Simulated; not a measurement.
# V: a trial structure relaxed, part 2 of 4

Aim: relax V from this start, grey arsenic (A7) type (R-3m, No. 166), and see where it ends.

DFT r2SCAN, scalar-relativistic, plane waves, PAW. Earlier steps stand in the parts before.

## Step 3: Coarse relaxation

Input file input.yaml:

```yaml
crystal:
  lattice:
    - [1.6526984278, 0.9541858822, 3.0647310873]
    - [-1.6526984278, 0.9541858822, 3.0647310873]
    - [0.0, -1.9083717644, 3.0647310873]
  atoms:
    - { symbol: V, position: [0.22754, 0.22754, 0.22754], spin: 0.49 }
    - { symbol: V, position: [0.77246, 0.77246, 0.77246], spin: 0.49 }
basis:
  ecutwfc: 500
kpoints:
  mp_grid: { grid: [6, 6, 6] }
hamiltonian:
  xc: r2scan
scf:
  occupations: { method: gaussian, width: 0.1 }
  lower_state_search: "off"
output:
  forces: true
  stress: true
  eigenvalues: true
  populations: true
magnetization:
  spin_polarized: true
relax:
  adjacent_minimum: "off"
  f_tol: 0.04
  max_steps: 70
  cell: { stress_tol: 0.4 }
```

Log:

```text
Warning: RAYON_NUM_THREADS=1 ignored (pool sized by the plan → 1); use --threads N
Engine: dft, x86_64-unknown-linux-gnu
Pseudopotentials: kind: paw
Pseudopotential: V, paw, valence charge 13, recommended cutoff 500 eV (meta_gga), V.paw
Functional definition: r2SCAN
  parameter k0 = 0.174
  parameter k1 = 0.065
  parameter a1 = 4.9479
  exchange = r2scan_x(k0 = k0, k1 = k1, a1 = a1)
  correlation = r2scan_c
Crystal: 2 atoms, lattice volume = 28.998 Å³
Basis set: ecut = 500 eV, 725 PW (Γ), exchange–correlation on 108×108×108 points (64 copies of the dense FFT grid, shifted against one another)
Bands: 18, of which v1, the nominal top of the filled ones, is band 13 counted from 1 (12 counted from 0)
Symmetry: 12 space group operations
Space group: R-3m (ITA 166), of the structure as read, at distance tolerance 3.1e-5 Å
Magnetic group: BNS 166.97 (UNI 1327), of the structure as read, at distance tolerance 3.1e-5 Å
k-points: 32 of 216
Non-local potential: V, projectors of the file, l = 0: 3, l = 1: 2, l = 2: 3, l = 3: 1
PAW form: soft (Blöchl's): semilocal exchange-correlation on the pseudo side does not see the compensation charge
PAW frozen core: V, regenerated for the run's functional (the file was generated under x = pbe(κ = 0.804, μ = 0.2195149727645171), c = pbe(β = 0.06672455060314922))
PAW one-centre angular grid: V, 590 points (default); XC on 160 Gauss nodes
Initial density: superposition of atomic densities (chi_scale 0.1, normalization cell)
Starting moments: Σ|m| = 0.98 μB on 2 of 2 sites
Initial wavefunctions: pseudopotential atomic-orbital guess
Functional: x = r2scan, c = r2scan; τ floored in thin density (d = 2e-4 eV/Å³)
iter 1 solved again at ethr=1.68e-3 eV; its pass at ethr=3.10e-3 eV (dr2=4.38e-1 eV) is discarded
SCF iter   1: F=-5831.401542 eV  HF=-5831.433205 eV  |F-HF|=3.17e-2  |Δ(HF+E_count)|=         —  Δρ=3.63e-2 (↑3.63e-2 ↓1.82e-2)  dr2=4.40e-1  dr2_τ=1.82e-2  dr2_m=5.62e-2  M=0.751 μB ∫|m|=0.753 μB  β_m=0.30  ethr=1.68e-3  ⟨swp⟩=1.0  Hψ=6536  notcnv=0
preconditioner: auto → Kerker (q_TF=auto, 2.679 Å⁻¹)  [metal: Δε(μ)=0.010 eV  Ē_g=4.034 eV  σ=0.100 eV  W_gap=0.06  n_scr=14 (ndim 8)  ℏωp=21.8 eV  f_vac=0.000  D(μ)=3.10/eV (n_scr^D=46)]
spin=Collinear: Kerker preconditioning applied to the charge; magnetization (m = ρ↑ − ρ↓) channel mixes plain (no charge-response kernel on spin).
SCF iter   2: F=-5831.543706 eV  HF=-5831.512316 eV  |F-HF|=3.14e-2  |Δ(HF+E_count)|=   7.91e-2  Δρ=2.35e-2 (↑2.35e-2 ↓1.50e-2)  dr2=1.99e-1  dr2_τ=3.59e-3  dr2_m=2.89e-2  M=0.750 μB ∫|m|=0.755 μB  β_m=0.30  ethr=1.68e-3  ⟨swp⟩=2.7  Hψ=2273  notcnv=0  κ⁻¹=1.0e0(r=1)
SCF iter   3: F=-5831.582711 eV  HF=-5831.568197 eV  |F-HF|=1.45e-2  |Δ(HF+E_count)|=   5.59e-2  Δρ=1.26e-2 (↑1.26e-2 ↓1.23e-2)  dr2=8.20e-2  dr2_τ=1.50e-3  dr2_m=1.66e-2  M=0.733 μB ∫|m|=0.741 μB  β_m=0.30  ethr=7.64e-4  ⟨swp⟩=2.1  Hψ=2130  notcnv=0  defer=1  κ⁻¹=1.8e-2(r=2)
SCF iter   4: F=-5831.600010 eV  HF=-5831.591191 eV  |F-HF|=8.82e-3  |Δ(HF+E_count)|=   2.30e-2  Δρ=9.53e-3 (↑5.53e-3 ↓9.53e-3)  dr2=8.01e-3  dr2_τ=6.89e-4  dr2_m=1.26e-2  M=0.693 μB ∫|m|=0.705 μB  β_m=0.30  ethr=3.15e-4  ⟨swp⟩=2.5  Hψ=2745  notcnv=0  defer=12  κ⁻¹=2.5e-3(r=3)
SCF iter   5: F=-5831.606669 eV  HF=-5831.600861 eV  |F-HF|=5.81e-3  |Δ(HF+E_count)|=   9.67e-3  Δρ=6.67e-3 (↑6.67e-3 ↓4.97e-3)  dr2=1.20e-3  dr2_τ=3.08e-4  dr2_m=8.79e-3  M=0.673 μB ∫|m|=0.689 μB  β_m=0.30  ethr=3.08e-5  ⟨swp⟩=2.0  Hψ=2583  notcnv=0  defer=16  κ⁻¹=3.1e-4(r=4)
SCF iter   6: F=-5831.608004 eV  HF=-5831.604415 eV  |F-HF|=3.59e-3  |Δ(HF+E_count)|=   3.55e-3  Δρ=5.07e-3 (↑5.07e-3 ↓4.28e-3)  dr2=1.91e-4  dr2_τ=1.76e-4  dr2_m=5.75e-3  M=0.657 μB ∫|m|=0.678 μB  β_m=0.30  ethr=4.61e-6  ⟨swp⟩=2.1  Hψ=2379  notcnv=0  defer=16  κ⁻¹=5.3e-5(r=5)
SCF iter   7: F=-5831.608554 eV  HF=-5831.606583 eV  |F-HF|=1.97e-3  |Δ(HF+E_count)|=   2.17e-3  Δρ=4.02e-3 (↑4.02e-3 ↓3.54e-3)  dr2=1.67e-4  dr2_τ=1.04e-4  dr2_m=3.76e-3  M=0.645 μB ∫|m|=0.670 μB  β_m=0.30  ethr=7.36e-7  ⟨swp⟩=2.0  Hψ=2190  notcnv=0  defer=16  κ⁻¹=5.6e-6(r=6)
SCF iter   8: F=-5831.608939 eV  HF=-5831.607619 eV  |F-HF|=1.32e-3  |Δ(HF+E_count)|=   1.04e-3  Δρ=3.11e-3 (↑3.04e-3 ↓3.11e-3)  dr2=7.73e-6  dr2_τ=6.72e-5  dr2_m=2.52e-3  M=0.634 μB ∫|m|=0.662 μB  β_m=0.30  ethr=6.42e-7  ⟨swp⟩=2.0  Hψ=2178  notcnv=0  defer=16  κ⁻¹=3.6e-7(r=7)
SCF iter   9: F=-5831.609183 eV  HF=-5831.608316 eV  |F-HF|=8.67e-4  |Δ(HF+E_count)|=   6.97e-4  Δρ=2.56e-3 (↑2.52e-3 ↓2.56e-3)  dr2=1.06e-6  dr2_τ=4.38e-5  dr2_m=1.71e-3  M=0.624 μB ∫|m|=0.655 μB  β_m=1.20  ethr=2.97e-8  ⟨swp⟩=2.2  Hψ=2014  notcnv=0  defer=16
Mixer restart at iter 9: flushing history
spin-set hold released at iteration 9 (site moments contracting): the magnetisation degrees of freedom join the quasi-Newton model from the next iteration; the mixer history was flushed
SCF iter  10: F=-5831.609517 eV  HF=-5831.608991 eV  |F-HF|=5.26e-4  |Δ(HF+E_count)|=   6.74e-4  Δρ=3.09e-4 (↑3.09e-4 ↓2.90e-4)  dr2=1.05e-6  dr2_τ=1.85e-6  dr2_m=2.34e-5  M=0.616 μB ∫|m|=0.658 μB  β_m=1.20  ethr=4.06e-9  ⟨swp⟩=3.1  Hψ=2863  notcnv=0  defer=16  κ⁻¹=1.0e0(r=1)
SCF iter  11: F=-5831.609578 eV  HF=-5831.609337 eV  |F-HF|=2.41e-4  |Δ(HF+E_count)|=   3.46e-4  Δρ=1.63e-4 (↑1.63e-4 ↓1.15e-4)  dr2=1.20e-6  dr2_τ=2.45e-7  dr2_m=4.82e-6  M=0.616 μB ∫|m|=0.662 μB  β_m=1.20  ethr=4.04e-9  ⟨swp⟩=3.0  Hψ=2292  notcnv=0  defer=16  κ⁻¹=5.2e-3(r=2)
SCF iter  12: F=-5831.609620 eV  HF=-5831.609504 eV  |F-HF|=1.16e-4  |Δ(HF+E_count)|=   1.66e-4  Δρ=1.17e-4 (↑1.17e-4 ↓8.11e-5)  dr2=1.30e-6  dr2_τ=6.50e-8  dr2_m=2.21e-6  M=0.615 μB ∫|m|=0.663 μB  β_m=1.20  ethr=4.04e-9  ⟨swp⟩=3.3  Hψ=2437  notcnv=0  defer=16  κ⁻¹=8.2e-4(r=3)
SCF iter  13: F=-5831.609648 eV  HF=-5831.609587 eV  |F-HF|=6.06e-5  |Δ(HF+E_count)|=   8.34e-5  Δρ=1.36e-4 (↑1.36e-4 ↓1.29e-4)  dr2=1.23e-6  dr2_τ=1.68e-7  dr2_m=4.25e-6  M=0.611 μB ∫|m|=0.660 μB  β_m=1.20  ethr=4.04e-9  ⟨swp⟩=2.1  Hψ=2010  notcnv=0  defer=16  κ⁻¹=4.0e-5(r=4)
SCF iter  14: F=-5831.609670 eV  HF=-5831.609612 eV  |F-HF|=5.80e-5  |Δ(HF+E_count)|=   2.47e-5  Δρ=1.52e-4 (↑1.52e-4 ↓1.48e-4)  dr2=1.03e-6  dr2_τ=2.22e-7  dr2_m=5.60e-6  M=0.604 μB ∫|m|=0.652 μB  β_m=1.20  ethr=4.04e-9  ⟨swp⟩=2.5  Hψ=2015  notcnv=0  defer=16  κ⁻¹=1.0e-5(r=5)
SCF iter  15: F=-5831.609717 eV  HF=-5831.609635 eV  |F-HF|=8.20e-5  |Δ(HF+E_count)|=   2.30e-5  Δρ=1.81e-4 (↑1.81e-4 ↓1.78e-4)  dr2=9.07e-7  dr2_τ=3.15e-7  dr2_m=8.17e-6  M=0.590 μB ∫|m|=0.638 μB  β_m=1.20  ethr=3.97e-9  ⟨swp⟩=2.4  Hψ=2041  notcnv=0  defer=16  κ⁻¹=2.8e-6(r=6)
SCF iter  16: F=-5831.609685 eV  HF=-5831.609627 eV  |F-HF|=5.79e-5  |Δ(HF+E_count)|=   7.27e-6  Δρ=1.52e-4 (↑1.52e-4 ↓1.48e-4)  dr2=8.33e-7  dr2_τ=2.23e-7  dr2_m=5.67e-6  M=0.599 μB ∫|m|=0.648 μB  β_m=1.20  ethr=3.49e-9  ⟨swp⟩=2.3  Hψ=2021  notcnv=0  defer=16  κ⁻¹=1.4e-6(r=7)
SCF iter  17: F=-5831.609630 eV  HF=-5831.609621 eV  |F-HF|=8.42e-6  |Δ(HF+E_count)|=   6.12e-6  Δρ=2.42e-5 (↑2.42e-5 ↓2.24e-5)  dr2=2.23e-7  dr2_τ=4.27e-9  dr2_m=7.46e-8  M=0.627 μB ∫|m|=0.678 μB  β_m=1.20  ethr=3.21e-9  ⟨swp⟩=3.1  Hψ=2356  notcnv=0  defer=16  κ⁻¹=5.5e-7(r=8)
SCF iter  18: F=-5831.609626 eV  HF=-5831.609623 eV  |F-HF|=3.47e-6  |Δ(HF+E_count)|=   1.45e-6  Δρ=1.30e-5 (↑1.30e-5 ↓1.07e-5)  dr2=6.78e-8  dr2_τ=1.62e-9  dr2_m=1.16e-8  M=0.632 μB ∫|m|=0.684 μB  β_m=1.20  ethr=3.85e-10  ⟨swp⟩=5.9  Hψ=5189  notcnv=0  κ⁻¹=4.3e-5(r=8)
SCF iter  19: F=-5831.609626 eV  HF=-5831.609626 eV  |F-HF|=1.89e-7  |Δ(HF+E_count)|=   3.26e-6  Δρ=8.66e-6 (↑7.08e-6 ↓8.66e-6)  dr2=1.99e-8  dr2_τ=6.62e-10  dr2_m=1.03e-8  M=0.635 μB ∫|m|=0.687 μB  β_m=1.20  ethr=2.61e-10  ⟨swp⟩=5.1  Hψ=4743  notcnv=0  κ⁻¹=1.0e-4(r=8)
iter 20 did not close the SCF: its close was put off for a magnetic moment that had not settled (scf_convergence_deferred on its scf_iter line)
SCF iter  20: F=-5831.609626 eV  HF=-5831.609626 eV  |F-HF|=5.45e-8  |Δ(HF+E_count)|=   2.89e-8  Δρ=6.09e-6 (↑6.09e-6 ↓4.23e-6)  dr2=7.63e-9  dr2_τ=2.70e-10  dr2_m=5.07e-9  M=0.639 μB ∫|m|=0.691 μB  β_m=1.20  ethr=7.66e-11  ⟨swp⟩=5.1  Hψ=4612  notcnv=0  κ⁻¹=6.6e-5(r=8)
SCF iter  21: F=-5831.609626 eV  HF=-5831.609626 eV  |F-HF|=2.33e-8  |Δ(HF+E_count)|=   7.67e-9  Δρ=1.54e-6 (↑1.54e-6 ↓1.12e-6)  dr2=3.91e-10  dr2_τ=2.26e-11  dr2_m=2.44e-10  M=0.638 μB ∫|m|=0.690 μB  ethr=2.93e-11  ⟨swp⟩=1.2  Hψ=3455  notcnv=0
SCF 1 converged in 21 iterations: F = -5831.609626 eV  dr2 = 3.91e-10
relax step   1: F+E_penalty+E_count = -5831.60962584 eV  Δ(F+E_penalty+E_count) = +0.000e0 eV  max|allowed force component| = 4.226e0 eV/Å  Δτ_max = 0.0000 Å  P = +3.699 GPa  Ω = 28.998 Å³  (21 SCF iters, dr2 threshold 1.00e-7 eV, accepted)
[... from here on, the SCF cycles and remarks between the steps are left out ...]
relax step   2: F+E_penalty+E_count = -5832.72738450 eV  Δ(F+E_penalty+E_count) = -1.118e0 eV  max|allowed force component| = 2.254e0 eV/Å  Δτ_max = 0.1363 Å  P = +9.077 GPa  Ω = 26.787 Å³  energy of the carried Pulay correction = +1.227e-3 eV  (19 SCF iters, dr2 threshold 2.00e-7 eV, accepted)
relax step   3: F+E_penalty+E_count = -5833.19447775 eV  Δ(F+E_penalty+E_count) = -4.671e-1 eV  max|allowed force component| = 8.837e-1 eV/Å  Δτ_max = 0.0952 Å  P = +10.043 GPa  Ω = 26.082 Å³  energy of the carried Pulay correction = +1.639e-3 eV  (11 SCF iters, dr2 threshold 2.00e-7 eV, accepted)
relax step   4: F+E_penalty+E_count = -5833.41834014 eV  Δ(F+E_penalty+E_count) = -2.239e-1 eV  max|allowed force component| = 7.929e-1 eV/Å  Δτ_max = 0.0012 Å  P = +11.159 GPa  Ω = 25.655 Å³  energy of the carried Pulay correction = +1.894e-3 eV  (10 SCF iters, dr2 threshold 2.00e-7 eV, accepted)
relax step   5: F+E_penalty+E_count = -5833.57057725 eV  Δ(F+E_penalty+E_count) = -1.522e-1 eV  max|allowed force component| = 1.614e-1 eV/Å  Δτ_max = 0.0207 Å  P = +4.544 GPa  Ω = 26.507 Å³  energy of the carried Pulay correction = +1.390e-3 eV  (13 SCF iters, dr2 threshold 2.00e-7 eV, accepted)
relax step   6: F+E_penalty+E_count = -5833.64597969 eV  Δ(F+E_penalty+E_count) = -7.540e-2 eV  max|allowed force component| = 5.461e-2 eV/Å  Δτ_max = 0.0035 Å  P = +0.894 GPa  Ω = 27.020 Å³  energy of the carried Pulay correction = +1.093e-3 eV  (14 SCF iters, dr2 threshold 2.00e-7 eV, accepted)
relax step   7: F+E_penalty+E_count = -5833.68203961 eV  Δ(F+E_penalty+E_count) = -3.606e-2 eV  max|allowed force component| = 1.280e-2 eV/Å  Δτ_max = 0.0015 Å  P = -1.166 GPa  Ω = 27.251 Å³  energy of the carried Pulay correction = +9.618e-4 eV  (10 SCF iters, dr2 threshold 2.00e-7 eV, accepted)
relax step   8: F+E_penalty+E_count = -5833.68257044 eV  Δ(F+E_penalty+E_count) = -5.308e-4 eV  max|allowed force component| = 1.981e-2 eV/Å  Δτ_max = 0.0013 Å  P = +0.635 GPa  Ω = 26.990 Å³  energy of the carried Pulay correction = +1.111e-3 eV  (7 SCF iters, dr2 threshold 2.00e-7 eV, accepted)
relax step   9: F+E_penalty+E_count = -5833.68269682 eV  Δ(F+E_penalty+E_count) = -1.264e-4 eV  max|allowed force component| = 8.830e-5 eV/Å  Δτ_max = 0.0008 Å  P = +0.029 GPa  Ω = 27.079 Å³  energy of the carried Pulay correction = +1.059e-3 eV  (8 SCF iters, dr2 threshold 2.00e-7 eV, accepted)
relax step  10: F+E_penalty+E_count = -5833.68276353 eV  Δ(F+E_penalty+E_count) = -6.672e-5 eV  max|allowed force component| = 2.750e-6 eV/Å  Δτ_max = 0.0000 Å  P = -0.003 GPa  Ω = 27.082 Å³  energy of the carried Pulay correction = +1.058e-3 eV  (6 SCF iters, dr2 threshold 2.00e-7 eV, accepted)
relax step  11: F+E_penalty+E_count = -5833.69298452 eV  Δ(F+E_penalty+E_count) = -1.022e-2 eV  max|allowed force component| = 3.427e-6 eV/Å  Δτ_max = 0.0000 Å  P = +0.525 GPa  Ω = 27.082 Å³  stress off target by 1.64e0 GPa  SCF on the basis re-selected at this cell (its energy is not comparable with the rows above)  (7 SCF iters)
relax step  12: F+E_penalty+E_count = -5833.69374579 eV  Δ(F+E_penalty+E_count) = -7.613e-4 eV  max|allowed force component| = 8.310e-4 eV/Å  Δτ_max = 0.0000 Å  P = +0.101 GPa  Ω = 27.149 Å³  energy of the carried Pulay correction = -1.920e-5 eV  (9 SCF iters, dr2 threshold 2.00e-7 eV, accepted)
relax step  13: F+E_penalty+E_count = -5833.69380498 eV  Δ(F+E_penalty+E_count) = -5.919e-5 eV  max|allowed force component| = 1.303e-4 eV/Å  Δτ_max = 0.0000 Å  P = +0.041 GPa  Ω = 27.161 Å³  energy of the carried Pulay correction = -2.076e-5 eV  (6 SCF iters, dr2 threshold 2.00e-7 eV, accepted)
relax step  14: F+E_penalty+E_count = -5833.69382593 eV  Δ(F+E_penalty+E_count) = -2.095e-5 eV  max|allowed force component| = 1.238e-4 eV/Å  Δτ_max = 0.0000 Å  P = +0.042 GPa  Ω = 27.161 Å³  stress off target by 4.49e-2 GPa  SCF on the basis re-selected at this cell (its energy is not comparable with the rows above)  (3 SCF iters)
basis re-selected at this cell: Δ(F+E_penalty+E_count) = -2.095e-5 eV, ΔP = +0.001 GPa vs the last step (what re-selecting the basis moved, of the pressure what is left beyond the Pulay correction that the steps carried, after the strain that the cell walked since its last selection, with what the two solves' SCF thresholds leave and, on support functions, any second-order correction that the steps lacked; it is no measure of the basis error at this ecutwfc). This SCF's stress stands 4.49e-2 GPa from its target on what of the cell is left free (relax.cell.stress_tol is 4.00e-1 GPa) and its largest allowed force component is 1.24e-4 eV/Å (relax.f_tol is 4.00e-2 eV/Å): within both
SCF converged after 3 iterations
Stability not checked: this state was not tested for a lower state beside it, because the mixer in use, unlike msr1, does not test its closes by its own steps (another_mixer; see scf.mixing.algorithm and scf.lower_state_search)
Magnetization: 0.0000 μB (13.0000 up, 13.0000 down)
Absolute magnetization: 0.0000 μB (∫|ρ↑−ρ↓|, with the PAW one-centre terms)
Spin contamination: 0.0000 ħ² per cell (⟨S²⟩ above its minimum at these occupations)
Per-site moments (μB) at R_I (Å): [(1.0806528569238868e-6, 1.0514564051084883), (1.0806528569623454e-6, 1.0514564051084883)]
Free energy (F): -5833.693826 eV
Harris-Foulkes:  -5833.693826 eV  (|F-HF|=1.10e-9)
Internal energy: -5833.685644 eV  (E = F + TS)
E sigma→0 (E₀):  -5833.689735 eV
Entropy (-TS):   -0.008182 eV (-4.091 meV/atom)
Fermi energy:    16.516499 eV
--- Per-component energies (eV) ---
  E_band       = -321.769599
  E_kinetic    = 673.556709
  E_local      = -1815.334610  (includes V_loc(G=0)·N_el)
  E_nonlocal   = -90.144706
  E_hartree    = 832.298725
  E_xc         = -253.243582
  E_vxc        = -368.856712  (∫ρ·V_xc dr)
  E_paw        = -2243.263371  (= ΣΔE_a)
  E_vpaw       = -410.391507  (= ΣTr[D̂ρ^β])
  E_aug_tail   = 0.000355  (compensation charges beyond the density's cutoff)
  E_vtau       = 24.803723  (kinetic-family band-sum trace: ∫τ·v_τ [+ j·A + Jᵃ·Aᵃ] dr)
  E_ewald      = -2937.023602
  E_core_change = -0.531562  (= ΣΔE_core)
  E_smearing   = -0.008182  (= −TS)
  E_closure    = -0.000000  (closes the sum)
  Σ components = -5833.693826   (vs F -5833.693826, Δ=0.00e0)
--- Forces (eV/Å), atoms counted from 1 ---
  atom   1  V      0.00000000    -0.00000000     0.00012384
  atom   2  V     -0.00000000     0.00000000    -0.00012384
  max |Σ_I F_I| component: 8.13e-20 eV/Å
--- Stress (GPa, compression-positive) ---
        0.044866       0.000000       0.000000
        0.000000       0.044866       0.000000
        0.000000       0.000000       0.035676
  P = ⅓ Tr σ = 0.0418 GPa (0.418 kbar)
--- Band table (eV; the first three rows and the last of 64) ---
  k-point 0 ↑: bands = ["-49.9216", "-49.6003", "-23.0788", "-22.3861", "-22.3861", "-22.1257", "-22.1257", "-21.8706", "9.3108", "13.1640", "15.9489", "15.9489", "16.3790", "16.3790", "18.3871", "19.2154", "19.2154", "19.5649"]
  k-point 1 ↑: bands = ["-49.8842", "-49.6059", "-22.9859", "-22.4726", "-22.3941", "-22.2560", "-22.1687", "-21.9404", "10.1930", "13.7764", "15.6695", "15.6882", "16.2397", "16.8926", "17.8225", "18.3520", "18.9689", "19.3588"]
  k-point 2 ↑: bands = ["-49.7935", "-49.6327", "-22.7414", "-22.6348", "-22.5197", "-22.3970", "-22.2669", "-22.1385", "12.3179", "14.6994", "14.9839", "15.2549", "16.5717", "16.9473", "17.4492", "17.9692", "19.4175", "19.6766"]
  k-point 31 ↓: bands = ["-49.7628", "-49.7627", "-22.4904", "-22.4904", "-22.2578", "-22.2578", "-22.2577", "-22.2577", "11.9142", "11.9142", "16.9979", "16.9980", "17.1535", "17.1535", "17.1535", "17.1535", "18.4781", "18.4781"]
--- Relaxed structure (12 steps of the walk, 12 accepted, 2 SCFs on fresh bases) ---
  F+E_penalty+E_count = -5833.69382593 eV   max|allowed force component| = 1.238e-4 eV/Å   (the final SCF, on the basis selected at the relaxed cell)
  cell:  # Å, volume = 27.1606 Å³
    - [1.4158365420953705, 0.8174336087072712, 3.911309130961484]
    - [-1.4158365420953705, 0.8174336087072712, 3.911309130961484]
    - [5.222075347133149e-17, -1.6348672174145424, 3.911309130961484]
  atoms:
    - { symbol: V, position: [0.24999945611221816, 0.24999945611221813, 0.2499994561122181] }
    - { symbol: V, position: [0.7500005438877818, 0.7500005438877818, 0.7500005438877818] }
--- Löwdin populations: 2 sites ---
  site symbol       q [e]    m [muB]
     0      V     12.8407     0.0000
     1      V     12.8407     0.0000
  spilling = 0.012255 (of n_electrons = 26.000000)
```

It took 70 s on 1 thread of an x86-64 CPU, shared host; peak memory 0.5 GiB.

Relaxation path:

| step | energy from step 1 (eV/cell) | largest force component (eV/Å) | pressure (GPa) | volume (Å³) |
| --- | --- | --- | --- | --- |
| 1 | 0.0000 | 4.2257 | 3.70 | 29.00 |
| 2 | -1.1178 | 2.2538 | 9.08 | 26.79 |
| 3 | -1.5849 | 0.8837 | 10.04 | 26.08 |
| 4 | -1.8087 | 0.7929 | 11.16 | 25.66 |
| 5 | -1.9610 | 0.1614 | 4.54 | 26.51 |
| 6 | -2.0364 | 0.0546 | 0.89 | 27.02 |
| 7 | -2.0724 | 0.0128 | -1.17 | 27.25 |
| 8 | -2.0729 | 0.0198 | 0.64 | 26.99 |
| 9 | -2.0731 | 0.0001 | 0.03 | 27.08 |
| 10 | -2.0731 | 0.0000 | 0.00 | 27.08 |
| 11 | -2.0834 | 0.0000 | 0.52 | 27.08 |
| 12 | -2.0841 | 0.0008 | 0.10 | 27.15 |
| 13 | -2.0842 | 0.0001 | 0.04 | 27.16 |
| 14 | -2.0842 | 0.0001 | 0.04 | 27.16 |

Step 1 is the start. Steps 11, 14 each repeat the geometry before them on a plane-wave basis chosen anew, so the energy can jump there without any move.

Lengths and angles in the start's conventional setting:

|  | before | after | change |
| --- | --- | --- | --- |
| a (Å) | 3.305 | 2.832 | -14.3 % |
| b (Å) | 3.305 | 2.832 | -14.3 % |
| c (Å) | 9.194 | 11.734 | +27.6 % |
| volume (Å³/atom) | 14.50 | 13.58 | -6.3 % |
| shortest distance (Å) | 2.212 | 2.549 | +15.2 % |
| space group (0.01 Å) | R-3m | R-3m | same |

The run keeps the 12 symmetry operations of the start, so it could not have lowered the symmetry.

By site:

```tsv
atom	Löwdin electrons
V1	12.84
V2	12.84
```

The Löwdin counts miss 0.32 of the 26 electrons, which the atomic orbitals do not span, so they are no charges.

[end of part 2 of 4]
